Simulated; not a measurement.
# The Al atom: HSE06 and PBE0 beside PBE

Aim: see what exact exchange does to the levels and moments, and what it costs. PBE is run first for comparison.

Program: an electronic-structure code. Level of theory: DFT, plane waves (420 eV) with PBE-made PAW files, scalar-relativistic; functionals as named at each step. These are calculated values, not measurements.

**1. Starting point**

A box of 14.0 × 14.4 × 14.8 Å, with unequal sides, keeps the periodic images far apart.

Coordinates:

```
Al
1.0
    14.00000    0.00000    0.00000
     0.00000   14.40000    0.00000
     0.00000    0.00000   14.80000
Al
1
Direct
  0.50000 0.50000 0.50000
```

**2. PBE single point**

The run with PBE.

Input file input.yaml:

```yaml
crystal:
  lattice:
    - [14.0, 0.0, 0.0]
    - [0.0, 14.4, 0.0]
    - [0.0, 0.0, 14.8]
  atoms:
    - { symbol: Al, position: [0.5, 0.5, 0.5], spin: 1.0 }
  symmetry: { detect: false, time_reversal: true }
hamiltonian:
  xc: pbe
  pseudopotentials:
    kind: paw
    paw:
      Al: "pseudopotentials/Al.paw"
basis:
  ecutwfc: 420
  fft_grid_basis: typed
kpoints:
  mp_grid: { grid: [1, 1, 1], shift: [0, 0, 0] }
magnetization:
  spin_polarized: true
scf:
  occupations: { method: fermi_dirac, width: 0.01 }
```

Started as:

```sh
$ dft run input.yaml --threads 4 --pin off --max-ram 8192MiB --backend cpu --events-out ev --progress --plain --runs-dir out
```

Output, cut to the lines that bear on the results:

```text
Warning: RAYON_NUM_THREADS=4 ignored (pool sized by the plan → 4); use --threads N
[...]
Pseudopotentials: kind: paw
Pseudopotential: Al, paw, valence charge 3, recommended cutoff 420 eV (normal), <dir>
Functional definition: PBE
[...]
Crystal: 1 atoms, lattice volume = 2983.680 Å³
Basis set: ecut = 420 eV, 58327 PW (Γ)
Bands: 6, of which v1, the nominal top of the filled ones, is band 2 counted from 1 (1 counted from 0)
Symmetry: 1 space group operations
k-points: 1
[...]
Starting moments: Σ|m| = 1 μB on 1 of 1 site
[...]
SCF iter   1: F=—  HF=-533.952170 eV  |F-HF|=—  |Δ(HF+E_count)|=         —  Δρ=5.44e-4 (↑4.70e-4 ↓5.44e-4)  dr2=1.12e-3  dr2_m=7.01e-3  M=1.000 μB ∫|m|=1.000 μB  β_m=0.30  ethr=3.37e-5  ⟨swp⟩=4.0  Hψ=166  notcnv=0
[...]
spin=Collinear: Resta preconditioning applied to the charge; magnetization (m = ρ↑ − ρ↓) channel mixes plain (no charge-response kernel on spin).
[...]
spin-set hold released at iteration 2 (site moments show no strong build): the magnetisation degrees of freedom join the quasi-Newton model from the next iteration; the mixer history was kept
[...]
Following the negative reading down, search 1: the free energy F (with its fill's electron-count term) along its direction. At the converged state itself: F - F(close) = -3.934e-10 eV
  point 1 (+, 4.0e-4 eV away): F - F(close) = -4.254e-3 eV
  point 2 (+, 1.6e-3 eV away): F - F(close) = -1.356e-2 eV
  point 3 (+, 6.4e-3 eV away): F - F(close) = -2.603e-2 eV
  point 4 (+, 2.6e-2 eV away): F - F(close) = -3.144e-2 eV
  point 5 (+, 1.0e-1 eV away): F - F(close) = -3.513e-2 eV
[...]
spin=Collinear: Resta preconditioning applied to the charge; magnetization (m = ρ↑ − ρ↓) channel mixes plain (no charge-response kernel on spin).
[...]
SCF iter  41: F=-534.070016 eV  HF=-534.070016 eV  |F-HF|=6.75e-10  |Δ(HF+E_count)|=    0.00e0  Δρ=1.16e-7 (↑1.16e-7 ↓9.84e-8)  dr2=1.08e-9  dr2_m=1.75e-10  M=1.000 μB ∫|m|=1.044 μB  ethr=3.59e-11  ⟨swp⟩=1.5  Hψ=51  notcnv=0
[...]
iteration 41: the least curvature of the free energy that was read at this close is 0.006 (0.335 in the run's own bands): near zero (its residual is 0.004), and the free energy falls along no way that was tried (none was if the reading's last walks met no value under 0.05)
WARN: The SCF behind a search for a lower state had not converged behind 100 iterations. Another took its place, and the run ends on its state or on one found behind it. That no lower state lies beside that one is not known: compare its free energy with those of runs from other starting [...]
The result is that of the SCF that stage 1 started: 0.096 eV lower in free energy than the state whose close was followed first; 137 iterations were spent on what was left
SCF converged after 41 iterations
Stability not told: the SCF's own minimisation came to no verdict on its close; the lowest value that the minimisation read is 2.4e-2 (residual 8.7e-5): no lower mode is shown, and none is ruled out
Magnetization: 1.0000 μB (2.0000 up, 1.0000 down)
Absolute magnetization: 1.0521 μB (∫|ρ↑−ρ↓|, with the PAW one-centre terms)
Spin contamination: 0.0052 ħ² per cell (⟨S²⟩ above its minimum at these occupations)
Per-site moments (μB) at R_I (Å): [(0.9997187327825986, 5.775)]
Free energy (F): -534.070016 eV
[...]
E sigma→0 (E₀):  -534.070016 eV
Entropy (-TS):   -0.000000 eV (-0.000 meV/atom)
Fermi energy:    -2.841285 eV
[...]
--- Band table (eV) ---
  k-point 0 ↑: bands = ["-7.8219", "-3.0039", "-2.6718", "-2.6717", "-0.3983", "0.3731"]
[...]
```

Run time: 3.9 min. Hardware: 4 threads of Intel Xeon Platinum 8488C (Sapphire Rapids), shared host; peak memory 1.6 GiB.

**3. HSE06**

The run with HSE06.

input.yaml, as its differences from that of step 2:

```diff
@@ -9,3 +9,3 @@
 hamiltonian:
-  xc: pbe
+  xc: hse06
   pseudopotentials:
```

Started as:

```sh
$ dft run input.yaml --threads 4 --pin off --max-ram 8192MiB --backend cpu --events-out ev --progress --plain --runs-dir out
```

Output, cut to the lines that bear on the results:

```text
Warning: RAYON_NUM_THREADS=4 ignored (pool sized by the plan → 4); use --threads N
[...]
Pseudopotentials: kind: paw
Pseudopotential: Al, paw, valence charge 3, recommended cutoff 420 eV (normal), <dir>
Functional definition: HSE06
[...]
Crystal: 1 atoms, lattice volume = 2983.680 Å³
Basis set: ecut = 420 eV, 58327 PW (Γ)
Bands: 6, of which v1, the nominal top of the filled ones, is band 2 counted from 1 (1 counted from 0)
Symmetry: 1 space group operations
k-points: 1
[...]
Starting moments: Σ|m| = 1 μB on 1 of 1 site
[...]
SCF iter   1: F=—  HF=-533.951833 eV  |F-HF|=—  |Δ(HF+E_count)|=         —  Δρ=5.36e-4 (↑4.85e-4 ↓5.36e-4)  dr2=7.76e-4  dr2_m=7.10e-3  M=1.000 μB ∫|m|=1.000 μB  β_m=0.30  ethr=6.64e-6  ⟨swp⟩=20.0  Hψ=161  notcnv=4  reapply=2
[...]
this state was not tested for a lower state beside it, because the functional holds exact exchange (a hybrid, or Hartree-Fock), whose exchange loop this test does not read (fock_operator); the stability check (scf.self_checks: high) cannot read this state: a pseudopotential is PAW: the [...]
hybrid SCF converged: 2 outer / 7 inner (+18 warm-up), last move |dexx| = 1.90e-9 eV, tail = 3.29e-8 eV
Magnetization: 1.0000 μB (2.0000 up, 1.0000 down)
Absolute magnetization: 1.0624 μB (∫|ρ↑−ρ↓|, with the PAW one-centre terms)
Spin contamination: 0.0071 ħ² per cell (⟨S²⟩ above its minimum at these occupations)
Per-site moments (μB) at R_I (Å): [(0.999802226722051, 5.775)]
Free energy (F): -534.421172 eV
Frozen-core exchange: fock
[...]
E sigma→0 (E₀):  -534.421172 eV
Fermi energy:    -2.862834 eV
[...]
--- Band table (eV) ---
  k-point 0 ↑: bands = ["-8.5042", "-3.4325", "-2.2862", "-2.2862"]
[...]
  guard bands above this table: 2 of the run's 6 bands. The solve was not asked for them (output.publish_guard_bands: true or output.eigenvalues: true publishes all)
```

Wall time 20 s (4 threads of Intel Xeon Platinum 8488C (Sapphire Rapids), shared host); peak memory 1.5 GiB.

[end of part 1 of 2]
